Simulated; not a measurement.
# BaCd2: one candidate structure

Aim: relax BaCd2 from this start, rutile type (P4_2/mnm, No. 136), and see where it ends.

Program: an electronic-structure code. Level of theory: DFT PBE, scalar-relativistic, plane waves, PAW. These are calculated values, not measurements.

1 further run of the same task is left out (it didn't finish).

## Step 1: The structure to begin with

Symmetry: P4_2/mnm, No. 136, tetragonal system. Conventional cell: a = 6.751 Å, b = 6.751 Å, c = 4.349 Å, α = 90.00°, β = 90.00°, γ = 90.00°. Around Ba (site symmetry mmm) lie 6 Cd at 2.86 to 2.92 Å. Around Cd (site symmetry m2m) lie 3 Ba at 2.86 to 2.92 Å.

Coordinates:

```
CELL_PARAMETERS angstrom
6.75133 0.00000 0.00000
0.00000 6.75133 0.00000
0.00000 0.00000 4.34854
ATOMIC_POSITIONS crystal
Ba 0.00000 0.00000 0.00000
Ba 0.50000 0.50000 0.50000
Cd 0.30600 0.30600 0.00000
Cd 0.19400 0.80600 0.50000
Cd 0.69400 0.69400 0.00000
Cd 0.80600 0.19400 0.50000
```

## Step 2: Probe: one point at the start

The input, input.yaml:

```yaml
crystal:
  lattice:
    - [6.751334537, 0.0, 0.0]
    - [0.0, 6.751334537, 0.0]
    - [0.0, 0.0, 4.3485413355]
  atoms:
    - { symbol: Ba, position: [0.0, 0.0, 0.0] }
    - { symbol: Ba, position: [0.5, 0.5, 0.5] }
    - { symbol: Cd, position: [0.306, 0.306, 0.0] }
    - { symbol: Cd, position: [0.194, 0.806, 0.5] }
    - { symbol: Cd, position: [0.694, 0.694, 0.0] }
    - { symbol: Cd, position: [0.806, 0.194, 0.5] }
basis:
  ecutwfc: 420
kpoints:
  mp_grid: { grid: [4, 4, 4] }
hamiltonian:
  xc: pbe
scf:
  occupations: { method: gaussian, width: 0.1 }
  lower_state_search: "off"
output:
  forces: true
  stress: true
  eigenvalues: true
```

Launch:

```
> dft run input.yaml --threads 1 --pin off --max-ram 2560MiB --backend cpu --events-out ev --progress --plain --runs-dir out
```

Output, shortened:

```text
Warning: RAYON_NUM_THREADS=1 ignored (pool sized by the plan → 1); use --threads N
[...]
Pseudopotentials: kind: paw
Pseudopotential: Ba, paw, valence charge 10, recommended cutoff 420 eV (normal), Ba.paw
Pseudopotential: Cd, paw, valence charge 20, recommended cutoff 420 eV (normal), Cd.paw
Functional definition: PBE
[...]
Crystal: 6 atoms, lattice volume = 198.209 Å³
Basis set: ecut = 420 eV, 3879 PW (Γ), exchange–correlation on 96×96×60 points (8 copies of the dense FFT grid, shifted against one another)
Bands: 60, of which v1, the nominal top of the filled ones, is band 50 counted from 1 (49 counted from 0)
Symmetry: 16 space group operations
Space group: P42/mnm (ITA 136), of the structure as read, at distance tolerance 5.8e-5 Å
[...]
SCF converged after 7 iterations
Free energy (F): -44911.178352 eV
[...]
E sigma→0 (E₀):  -44911.169917 eV
Entropy (-TS):   -0.016869 eV (-2.812 meV/atom)
Fermi energy:    9.534215 eV
[...]
--- Forces (eV/Å), atoms counted from 1 ---
  atom   1  Ba    -0.00000000    -0.00000000     0.00000000
  atom   2  Ba    -0.00000000     0.00000000     0.00000000
  atom   3  Cd    -0.58593149    -0.58593149     0.00000000
  atom   4  Cd     0.58593149    -0.58593149     0.00000000
  atom   5  Cd     0.58593149     0.58593149     0.00000000
  atom   6  Cd    -0.58593149     0.58593149     0.00000000
[...]
--- Stress (GPa, compression-positive) ---
       11.764212       0.000000       0.000000
        0.000000      11.764212       0.000000
        0.000000       0.000000      19.654190
  P = ⅓ Tr σ = 14.3942 GPa (143.942 kbar)
--- Band table (eV; the first three rows and the last of 18) ---
[...]
```

Wall time 13 s (1 thread of Arm Neoverse V1, shared host); peak memory 0.49 GiB.

Read-out: pressure 14.4 GPa, largest force 0.83 eV/Å, gap on this mesh none (metal). With stress or forces this large, a rough relaxation on a coarse mesh goes ahead of the careful one.

(Continued in part 2 of 3.)
